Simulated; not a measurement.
**ZrRh3 on several prototypes: ranking of structure types by relaxed energy from a Python script**

Aim: a ranking of structure types by relaxed energy, for ZrRh3 on several prototypes, run from a script.

Program: an electronic-structure code through its Python package. Level of theory: DFT r2SCAN, plane waves, PAW. These are calculated values, not measurements.

### Step 1. The structure

ZrRh3 Fm-3m: The structure is cubic, space group Fm-3m (No. 225). The conventional cell has a = 6.230 Å, b = 6.230 Å, c = 6.230 Å, α = 90.00°, β = 90.00°, γ = 90.00°. Around Zr (site symmetry m-3m) lie 8 Rh at 2.70 Å. Around Rh (site symmetry m-3m) lie 8 Rh at 2.70 Å. Rh (site symmetry -43m) is surrounded by 4 Zr at 2.70 Å and 4 Rh at 2.70 Å.

ZrRh3 Pm-3m: It takes space group Pm-3m (No. 221, cubic). The conventional cell has a = 3.930 Å, b = 3.930 Å, c = 3.930 Å, α = 90.00°, β = 90.00°, γ = 90.00°. Zr (site symmetry m-3m) has 12 Rh at 2.78 Å as nearest neighbours. Around Rh (site symmetry 4/mmm) lie 4 Zr at 2.78 Å and 8 Rh at 2.78 Å.

No structure file is read: the coordinates are typed or built in the script.

### Step 2. The script

The input, zrrh3_prototypes.py:

```python
# -*- coding: utf-8 -*-
"""Relaxed energies of ZrRh3 in several structure types."""

import dft as az
import numpy as np
import spglib


def fe3al(first, second, a):
    return (
        az.Lattice.fcc(a)
        .space_group(225)
        .atom(first, (0, 0, 0))
        .atom(second, (0.5, 0.5, 0.5))
        .atom(second, (0.25, 0.25, 0.25))
        .primitive()
    )


def cu3au(a_site, b_site, a):
    return (
        az.Lattice.cubic(a)
        .space_group(221)
        .atom(a_site, (0, 0, 0))
        .atom(b_site, (0, 0.5, 0.5))
    )


def reo3(A, B, a):
    return (
        az.Lattice.cubic(a)
        .space_group(221)
        .atom(A, (0, 0, 0))
        .atom(B, (0.5, 0, 0))
    )


def solve(name, crystal):
    calc = (
        crystal.calculation()
        .functional("r2SCAN")
        .basis(600)
        .kpoints(spacing=0.33)
        .occupations("cold", width=0.05)
        .stress()
        .band_table()
    )
    calc = calc.relax(force_tolerance=0.03, cell=True)
    return calc.run(threads=1)


def pressure_gpa(outcome):
    return float(np.trace(outcome.report["stress_gpa"]) / 3)


def space_group(outcome):
    sites = outcome.report["lattice"]["sites"]
    kinds = sorted({site["symbol"] for site in sites})
    cell = (outcome.lattice.cell_ang, [site["position_frac"] for site in sites], [kinds.index(site["symbol"]) for site in sites])
    return spglib.get_spacegroup(cell, symprec=0.01)

# starting lattice constants are rough guesses; the relaxation finds the rest
phases = {}
phases["Fe3Al"] = fe3al("Zr", "Rh", 6.23)
phases["Cu3Au"] = cu3au("Zr", "Rh", 3.93)
phases["ReO3"] = reo3("Zr", "Rh", 4.29)

done = {}
for name, crystal in phases.items():
    try:
        done[name] = solve(name, crystal)
    except az.NonConvergedError as error:
        print(name, "did not converge:", str(error)[:120])

energy = {name: o.report["energy_sigma0_ev"] / len(o.lattice.sites) for name, o in done.items()}
lowest = min(energy.values())
rows = [(name, len(o.lattice.sites), 1000 * (energy[name] - lowest), pressure_gpa(o), space_group(o)) for name, o in done.items()]
rows.sort(key=lambda row: row[2])
print("     phase       atoms  dE (meV/atom)     P (GPa)  space group")
for row in rows:
    print(f"{str(row[0]):>10}  {row[1]:10d}  {row[2]:13.1f}  {row[3]:10.2f}  {str(row[4]):>11}")
print("lowest in energy:", rows[0][0])
```

### Step 3. The calls as engine input

The package turns the script's settings into the engine's input (first run):

```yaml
crystal:
  lattice:
    bravais: fcc
    a: 6.23
  space_group: 225
  atoms:
    - { symbol: Zr, position: [0.0, 0.0, 0.0] }
    - { symbol: Rh, position: [0.5, 0.5, 0.5] }
    - { symbol: Rh, position: [0.25, 0.25, 0.25] }
  reduce_to_primitive: true
basis:
  ecutwfc: 600.0
kpoints:
  mp_grid:
    kspacing: 0.33
hamiltonian:
  xc: r2scan
scf:
  occupations:
    method: cold
    width: 0.05
relax:
  f_tol: 0.03
  cell: {}
output:
  stress: true
  eigenvalues: true
```

### Step 4. Running it

Command:

```
python zrrh3_prototypes.py
```

Output:

```text
     phase       atoms  dE (meV/atom)     P (GPa)  space group
     Cu3Au           4            0.0        0.00  Pm-3m (221)
     Fe3Al           4          372.9       -0.01  Fm-3m (225)
      ReO3           4         2284.9        0.00  Pm-3m (221)
lowest in energy: Cu3Au
```

Wall time 1.7 min (1 thread of Arm Neoverse V1, shared host); peak memory 0.79 GiB.

### Step 5. What changed from run to run

The engine's inputs for the other runs:

Run 2, against run 1:

```diff
@@ -3,3 +3,3 @@
-    bravais: fcc
-    a: 6.23
-  space_group: 225
+    bravais: cubic
+    a: 3.93
+  space_group: 221
@@ -8,3 +8 @@
-    - { symbol: Rh, position: [0.5, 0.5, 0.5] }
-    - { symbol: Rh, position: [0.25, 0.25, 0.25] }
-  reduce_to_primitive: true
+    - { symbol: Rh, position: [0.0, 0.5, 0.5] }
```

Run 3, against run 1:

```diff
@@ -3,3 +3,3 @@
-    bravais: fcc
-    a: 6.23
-  space_group: 225
+    bravais: cubic
+    a: 4.29
+  space_group: 221
@@ -8,3 +8 @@
-    - { symbol: Rh, position: [0.5, 0.5, 0.5] }
-    - { symbol: Rh, position: [0.25, 0.25, 0.25] }
-  reduce_to_primitive: true
+    - { symbol: Rh, position: [0.5, 0.0, 0.0] }
```

Lines on the test bed's own set-up are left out of the output.

A comment line of the script is reworded here; the code is as run.

### Step 6. The engine's runs

From the records of these 3 runs:

| run | space group at the end | energy from run 2 (meV/atom) | final volume (Å³/atom) | SCF cycles in all | CPU time (s) |
| --- | --- | --- | --- | --- | --- |
| 1 | Fm-3m | 372.94 | 15.62 | 45 | 40 |
| 2 | Pm-3m | 0.00 | 15.17 | 25 | 17 |
| 3 | Pm-3m | 2284.87 | 27.18 | 43 | 44 |

Energies are extrapolated to zero smearing width, as in the script. 

### Step 7. Path of the relaxation of run 1

Step by step:

```csv
step,energy from step 1 (eV/cell),largest force component (eV/Å),pressure (GPa),volume (Å³)
1,0.0000,0.0000,7.56,60.45
2,0.0331,0.0000,-8.47,65.35
3,-0.0460,0.0000,-0.57,62.67
4,-0.0463,0.0000,-0.01,62.50
5,-0.0467,0.0000,-0.01,62.50
```

Step 1 is the start. Step 5 repeats the geometry before it on a plane-wave basis chosen anew for that cell, so its energy need not be comparable with the rows above. Step 2 was tried and not accepted.

Lengths and angles in the start's conventional setting:

|  | before | after | change |
| --- | --- | --- | --- |
| a (Å) | 6.230 | 6.299 | +1.1 % |
| b (Å) | 6.230 | 6.299 | +1.1 % |
| c (Å) | 6.230 | 6.299 | +1.1 % |
| volume (Å³/atom) | 15.11 | 15.62 | +3.4 % |
| shortest distance (Å) | 2.698 | 2.728 | +1.1 % |
| space group (0.01 Å) | Fm-3m | Fm-3m | same |

The run keeps the 48 symmetry operations of the start, so it could not have lowered the symmetry.

### Step 8. How the relaxation of run 3 went

Step by step:

```
step  E - E(step 1) (eV/cell)  largest force component (eV/Å)  pressure (GPa)  volume (Å³)
   1                   0.0000                          0.0000           47.72        78.95
   2                  -2.4406                          0.0000           19.49        91.07
   3                  -3.2319                          0.0000            5.49       101.83
   4                  -3.3412                          0.0000           -0.03       108.70
   5                  -3.3458                          0.0000            0.00       108.70
```

Step 1 is the start. Step 5 repeats the geometry before it on a plane-wave basis chosen anew for that cell, so its energy need not be comparable with the rows above.

|  | before | after | change |
| --- | --- | --- | --- |
| a (Å) | 4.290 | 4.772 | +11.2 % |
| b (Å) | 4.290 | 4.772 | +11.2 % |
| c (Å) | 4.290 | 4.772 | +11.2 % |
| volume (Å³/atom) | 19.74 | 27.18 | +37.7 % |
| shortest distance (Å) | 2.145 | 2.386 | +11.2 % |
| space group (0.01 Å) | Pm-3m | Pm-3m | same |

The run keeps the 48 symmetry operations of the start, so it could not have lowered the symmetry.

### Step 9. Summary of results

| quantity | value |
| --- | --- |
| runs compared | 3 |
| lowest | run 2 (Pm-3m) |
| next above it by | 372.9 meV/atom |

What this shows: Of those tried, run 2 (Pm-3m) is lowest; run 1 (Fm-3m) lies 372.9 meV/atom above it. In run 1, the volume grew by 3.4 % over 2 moves, and the space group stayed Fm-3m. In run 3, over 3 moves the cell grew by 37.7 % in volume, and the space group stayed Pm-3m. For the metals among these cells the mesh is coarse, so their volumes and pressures are rough. Pressure is positive in compression. The cells are built on prototypes, so they need not be phases found in nature. Rows bear the name of their start, and a relaxation keeps or raises the symmetry. Differences under about 40 meV an atom lie within the error of mesh and functional.
